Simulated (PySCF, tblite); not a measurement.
**C₅H₇ClGe: geometry, infrared bands and NMR shifts**

What infrared bands and NMR shifts should C₅H₇ClGe (`C#[C][Ge@H]([Cl])[CH2]C=C`) show?

Computed with tblite 0.8.0 and PySCF 2.14.0, with density-fitted response routines of our own, on a single molecule in the gas phase. Atoms are numbered from 0 throughout.

## Step 1: Starting geometry

14 atoms, charge 0, multiplicity 1; geometry from: force field or distance geometry start.

Bonds of the start (Å): C0–C1 1.22, C1–Ge2 1.88, Ge2–Cl3 2.17, Ge2–C4 1.96, C4–C5 1.50, C5–C6 1.33, C0–H7 1.05, Ge2–H8 1.55, C4–H9 1.11, C4–H10 1.10, C5–H11 1.09, C6–H12 1.08, C6–H13 1.09.

## Step 2: Relaxing the molecule with GFN2-xTB

Job settings and geometry (Å):

```
{"job": {"kind": "relax", "xc": "GFN2-xTB", "basis": "xTB"}, "charge": 0, "multiplicity": 1}
C      2.901100    -1.236300    -0.468600
C      2.063500    -0.355500    -0.577100
Ge     0.781000     1.007800    -0.718900
Cl     1.732100     2.946000    -0.511300
C     -0.572800     0.794900     0.682700
C     -1.243700    -0.543600     0.565500
C     -2.075600    -0.828600    -0.435600
H      3.622400    -1.995900    -0.375800
H      0.098800     0.923700    -2.112300
H     -1.329700     1.607300     0.601200
H     -0.069500     0.876200     1.658600
H     -1.062100    -1.288600     1.341500
H     -2.295700    -0.102500    -1.198700
H     -2.550600    -1.805400    -0.478400
```

Started as:

```sh
$ OMP_NUM_THREADS=1 python probes_run.py task.json out
```

One launch serves the whole session: the jobs run in the order shown.

Log:

```text
step      E/eV     max force
  0    -562.54666    2.347
  1    -562.49820    5.861
  2    -562.62055    0.488
  3    -562.62870    0.462
  4    -562.63590    0.183
  5    -562.64031    0.224
  6    -562.64434    0.217
  7    -562.64770    0.135
  8    -562.64943    0.141
  9    -562.65049    0.093
 10    -562.65126    0.086
 11    -562.65191    0.071
 12    -562.65243    0.076
 13    -562.65290    0.070
 14    -562.65336    0.069
 15    -562.65378    0.071
 16    -562.65415    0.045
 17    -562.65452    0.064
 18    -562.65496    0.071
 19    -562.65557    0.106
 20    -562.65643    0.127
 21    -562.65744    0.099
 22    -562.65841    0.083
 23    -562.65935    0.087
 24    -562.66047    0.147
 25    -562.66194    0.186
 26    -562.66370    0.158
 27    -562.66546    0.123
 28    -562.66717    0.131
 29    -562.66910    0.151
 30    -562.67152    0.197
 31    -562.67398    0.163
 32    -562.67572    0.084
 33    -562.67687    0.091
 34    -562.67756    0.154
 35    -562.67915    0.189
 36    -562.68079    0.136
 37    -562.68323    0.086
 38    -562.68358    0.060
 39    -562.68434    0.069
 40    -562.68489    0.112
 41    -562.68576    0.108
 42    -562.68636    0.073
 43    -562.68674    0.044
 44    -562.68699    0.050
 45    -562.68724    0.062
 46    -562.68750    0.037
 47    -562.68771    0.038
 48    -562.68798    0.040
 49    -562.68832    0.055
 50    -562.68866    0.050
 51    -562.68893    0.046
 52    -562.68920    0.046
 53    -562.68957    0.084
 54    -562.69019    0.113
 55    -562.69103    0.128
 56    -562.69191    0.129
 57    -562.69268    0.118
 58    -562.69320    0.148
 59    -562.69383    0.072
 60    -562.69432    0.049
 61    -562.69476    0.029
 62    -562.69488    0.028
 63    -562.69510    0.037
 64    -562.69533    0.030
 65    -562.69561    0.045
 66    -562.69581    0.033
 67    -562.69596    0.033
 68    -562.69609    0.031
 69    -562.69624    0.027
 70    -562.69639    0.029
 71    -562.69651    0.030
 72    -562.69660    0.025
 73    -562.69669    0.029
 74    -562.69680    0.029
 75    -562.69696    0.040
 76    -562.69710    0.038
 77    -562.69723    0.028
 78    -562.69733    0.030
 79    -562.69742    0.027
 80    -562.69754    0.040
 81    -562.69766    0.037
 82    -562.69777    0.038
 83    -562.69787    0.041
 84    -562.69796    0.032
 85    -562.69802    0.025
 86    -562.69806    0.014
 87    -562.69809    0.017
 88    -562.69813    0.020
 89    -562.69817    0.025
 90    -562.69822    0.020
 91    -562.69824    0.013
 92    -562.69825    0.009
```

The steps of the relaxation: (not every step is listed) (the energy doesn't fall at every step)

```
step  energy from step 0 (eV)  largest force (eV/Å)
   0                   0.0000                2.3474
   1                   0.0485                5.8612
   2                  -0.0739                0.4884
   3                  -0.0820                0.4619
   4                  -0.0892                0.1826
   5                  -0.0937                0.2239
   6                  -0.0977                0.2167
   7                  -0.1010                0.1351
   8                  -0.1028                0.1406
  15                  -0.1071                0.0712
  22                  -0.1118                0.0825
  29                  -0.1224                0.1509
  36                  -0.1341                0.1356
  43                  -0.1401                0.0437
  50                  -0.1420                0.0502
  57                  -0.1460                0.1182
  64                  -0.1487                0.0297
  71                  -0.1499                0.0301
  78                  -0.1507                0.0299
  85                  -0.1514                0.0251
  87                  -0.1514                0.0168
  88                  -0.1515                0.0198
  89                  -0.1515                0.0252
  90                  -0.1516                0.0200
  91                  -0.1516                0.0130
  92                  -0.1516                0.0086
```

Close pairs (by a distance rule), those that changed most:

```csv
bond,before (Å),after (Å),change (Å)
Ge2–Cl3,2.169,2.114,-0.055
Ge2–C4,1.960,2.003,+0.043
C1–Ge2,1.877,1.913,+0.035
Ge2–H8,1.554,1.519,-0.034
C4–H9,1.113,1.091,-0.022
C0–C1,1.220,1.203,-0.018
C4–C5,1.502,1.486,-0.016
C5–C6,1.332,1.321,-0.011
```

The final coordinates are the input of the step that follows.

## Step 3: Harmonic vibrations with GFN2-xTB

Job settings and geometry (Å):

```
{"job": {"kind": "ir", "xc": "GFN2-xTB", "basis": "xTB"}, "charge": 0, "multiplicity": 1}
C      3.038184    -1.203173    -0.358328
C      2.222813    -0.336054    -0.531476
Ge     0.913686     1.040317    -0.754579
Cl     1.849836     2.883438    -0.314313
C     -0.625643     0.766459     0.497524
C     -1.221170    -0.587381     0.352411
C     -2.405665    -0.827714    -0.180921
H      3.751574    -1.965513    -0.218111
H      0.521939     1.045165    -2.222668
H     -1.369483     1.541039     0.305118
H     -0.240290     0.905790     1.510769
H     -0.604749    -1.404854     0.705194
H     -3.035919    -0.031555    -0.542909
H     -2.795792    -1.826437    -0.274854
```

Log:

```text
mode    cm-1     km/mol
  1      29.7      0.48
  2      58.7      0.40
  3      79.6      0.22
  4      97.3      1.48
  5     118.9      0.94
  6     211.1      2.84
  7     255.3     16.75
  8     278.5     17.18
  9     364.5     55.95
 10     393.2     14.55
 11     486.3     33.80
 12     520.0     36.31
 13     596.2    135.75
 14     639.5     85.86
 15     675.2     34.69
 16     680.7     28.22
 17     687.0    106.61
 18     781.5     81.21
 19     886.9     18.35
 20     947.3     13.26
 21    1012.2     11.14
 22    1043.0     17.97
 23    1157.6     50.51
 24    1182.3      0.99
 25    1291.1      4.71
 26    1406.3      4.89
 27    1435.6      1.04
 28    1706.9     23.80
 29    1846.2    329.75
 30    2181.5     22.44
 31    2937.9     27.94
 32    2966.9     21.71
 33    3045.9     31.92
 34    3097.0     23.03
 35    3128.4     42.81
 36    3341.1      0.17
```

Which atoms move in the most intense modes:

| cm⁻¹ | km/mol | atoms |
| --- | --- | --- |
| 364 | 56.0 | Cl3 61 %, Ge2 29 % |
| 596 | 135.8 | H8 81 % |
| 640 | 85.9 | H8 71 %, H7 16 % |
| 687 | 106.6 | H7 49 %, H8 21 % |
| 782 | 81.2 | C4 27 %, H10 26 %, H9 23 %, H8 13 % |
| 1158 | 50.5 | H10 46 %, C4 25 %, C5 12 % |
| 1846 | 329.8 | H8 99 % |
| 3128 | 42.8 | H13 72 %, H12 18 % |

## Step 4: Shielding tensors: PBE0/pcSseg-1

Same as in step 3 but for these lines:

```diff
@@ -1,2 +1,2 @@
-{"job": {"kind": "ir", "xc": "GFN2-xTB", "basis": "xTB"}, "charge": 0, "multiplicity": 1}
+{"job": {"kind": "nmr", "xc": "PBE0", "basis": "pcSseg-1"}, "charge": 0, "multiplicity": 1}
 C      3.038184    -1.203173    -0.358328
```

Level: GIAO PBE0/pcSseg-1 NMR shielding, non-relativistic, gas phase.

Log:

```text
coarse grid: 56936 points
cycle   1  E = -2730.8695096911  dE =  6.166e-02  |g| = 1.015e+00  |ddm| = 3.720e+00
cycle   2  E = -2730.8192224548  dE =  5.029e-02  |g| = 1.123e+00  |ddm| = 1.497e+00
cycle   3  E = -2730.9830637677  dE = -1.638e-01  |g| = 1.046e-01  |ddm| = 9.208e-01
cycle   4  E = -2730.9831106430  dE = -4.688e-05  |g| = 9.270e-02  |ddm| = 1.508e-01
cycle   5  E = -2730.9852880222  dE = -2.177e-03  |g| = 1.384e-02  |ddm| = 6.736e-02
cycle   6  E = -2730.9853304717  dE = -4.245e-05  |g| = 3.900e-03  |ddm| = 1.390e-02
cycle   7  E = -2730.9853335912  dE = -3.119e-06  |g| = 1.993e-03  |ddm| = 4.450e-03
final grid: 118432 points
cycle   8  E = -2730.9853648844  dE =  1.962e-06  |g| = 3.426e-03  |ddm| = 4.484e-03
cycle   9  E = -2730.9853581205  dE =  6.764e-06  |g| = 6.165e-03  |ddm| = 7.150e-03
cycle  10  E = -2730.9853678591  dE = -9.739e-06  |g| = 4.474e-04  |ddm| = 4.544e-03
cycle  11  E = -2730.9853679065  dE = -4.739e-08  |g| = 9.076e-05  |ddm| = 3.311e-04
cycle  12  E = -2730.9853679086  dE = -2.172e-09  |g| = 1.044e-05  |ddm| = 8.889e-05
cycle  13  E = -2730.9853679087  dE = -1.546e-11  |g| = 1.822e-06  |ddm| = 8.212e-06
converged SCF energy = -2730.9853679087

GIAO shielding tensors (ppm)
atom      isotropic    diamagn.    paramagn.     s11        s22        s33       span
  0 C       83.352     259.465    -176.114     -1.334      2.366    249.023    250.357
  1 C       98.225     269.242    -171.017     -1.572      3.688    292.559    294.130
  2 Ge    1370.575    2753.530   -1382.955   1285.584   1351.108   1475.033    189.449
  3 Cl     971.800    1146.931    -175.131    924.007    970.642   1020.751     96.744
  4 C      151.831     250.199     -98.368    124.674    152.876    177.941     53.267
  5 C       47.489     256.215    -208.726    -73.841     53.035    163.272    237.112
  6 C       63.387     253.334    -189.947    -49.751     83.261    156.652    206.404
  7 H       29.689      33.087      -3.398     24.294     24.570     40.203     15.909
  8 H       26.239      26.831      -0.592     20.017     21.069     37.630     17.613
  9 H       29.338      30.884      -1.546     24.932     28.811     34.270      9.338
 10 H       29.157      30.064      -0.906     24.860     28.644     33.969      9.109
 11 H       25.446      32.930      -7.485     22.922     23.864     29.552      6.630
 12 H       26.267      30.714      -4.446     22.487     25.412     30.903      8.416
 13 H       26.357      29.560      -3.202     23.201     25.204     30.666      7.465
```

Wall time 31 s (1 thread of Arm Neoverse V1, shared host); peak memory 0.97 GiB.

Shifts follow as δ = σ(reference) − σ, with reference shieldings (ppm) from runs at the same level and on the same kind of geometry: ¹H TMS 31.72, ¹³C TMS 186.9, ⁷³Ge GeMe4 1331, ³⁵Cl HCl 950. The references are single molecules in the gas phase.

```
atoms                                  environment  σ (ppm)  δ (ppm)
   C5                                    alkene CH     47.5    139.4
   C6                         terminal =CH2 carbon     63.4    123.5
   C0                       terminal alkyne carbon     83.4    103.6
   C1                                alkyne carbon     98.2     88.7
   C4                 allylic sp3 CH2 bonded to Ge    151.8     35.1
  H11                     hydrogen on an alkene CH    25.45     6.27
   H8    hydrogen on a germanium bonded to 2 C, Cl    26.24     5.48
  H12           hydrogen on a terminal =CH2 carbon    26.27     5.45
  H13           hydrogen on a terminal =CH2 carbon    26.36     5.36
  H10  hydrogen on an allylic sp3 CH2 bonded to Ge    29.16     2.56
   H9  hydrogen on an allylic sp3 CH2 bonded to Ge    29.34     2.38
   H7         hydrogen on a terminal alkyne carbon    29.69     2.03
  Ge2               germanium bonded to 2 C, Cl, H     1371      -40
  Cl3                        chlorine bonded to Ge      972      -22
```

The run also stored atomic charges by several schemes (e):

```
atoms  Mulliken    IAO  Hirshfeld  ESP fit
   C0     -0.29  -0.18      -0.08    -0.35
   C1     -0.17  -0.31      -0.16    -0.10
  Ge2      0.83   0.86       0.41     0.38
  Cl3     -0.33  -0.31      -0.16    -0.21
   C4     -0.42  -0.50      -0.14    -0.27
   C5     -0.24  -0.13      -0.04    -0.02
   C6     -0.14  -0.32      -0.11    -0.53
```

Mayer bond orders: C0–C1 2.70, C1–Ge2 0.78, Ge2–Cl3 0.95, Ge2–C4 0.95, C4–C5 1.03, C5–C6 1.96.

## Step 5: What came out

| quantity | value |
| --- | --- |
| strongest single infrared mode (GFN2-xTB) | 1846 cm⁻¹, 330 km/mol |
| zero-point energy (GFN2-xTB) | 59.4 kcal/mol |
| ¹³C shifts against TMS (PBE0/pcSseg-1) | 139.4, 123.5, 103.6, 88.7, 35.1 ppm |
| ¹H shifts against TMS (PBE0/pcSseg-1) | 6.27, 5.48, 5.45, 5.36, 2.56, 2.38, 2.03 ppm |
| ⁷³Ge shifts against GeMe4 (PBE0/pcSseg-1) | -40 ppm |
| ³⁵Cl shifts against HCl (PBE0/pcSseg-1) | -22 ppm |

What this shows: Over 92 steps the energy fell by 0.152 eV; of the close pairs, Ge2–Cl3 changed most, 2.169 to 2.114 Å. All 36 modes are real, so the xTB geometry is a minimum. The strongest single mode, at 1846 cm⁻¹, moves mainly H8. Unscaled tight-binding wavenumbers are off by several per cent, some by more. Its intensities can rank the bands wrongly. The most deshielded carbon is C5 (alkene CH), at 139.4 ppm: as expected for a trigonal carbon in a double bond. H11 (hydrogen on an alkene CH) lies farthest downfield among hydrogen, at 6.27 ppm; a vinylic proton, deshielded by the sp2 carbon and the C=C anisotropy. At PBE0/pcSseg-1: The widest tensor belongs to C1: span 294 ppm, with a paramagnetic part of -171 ppm. Spin-orbit coupling is left out, which matters for shieldings and couplings at and beside the heavy atoms.
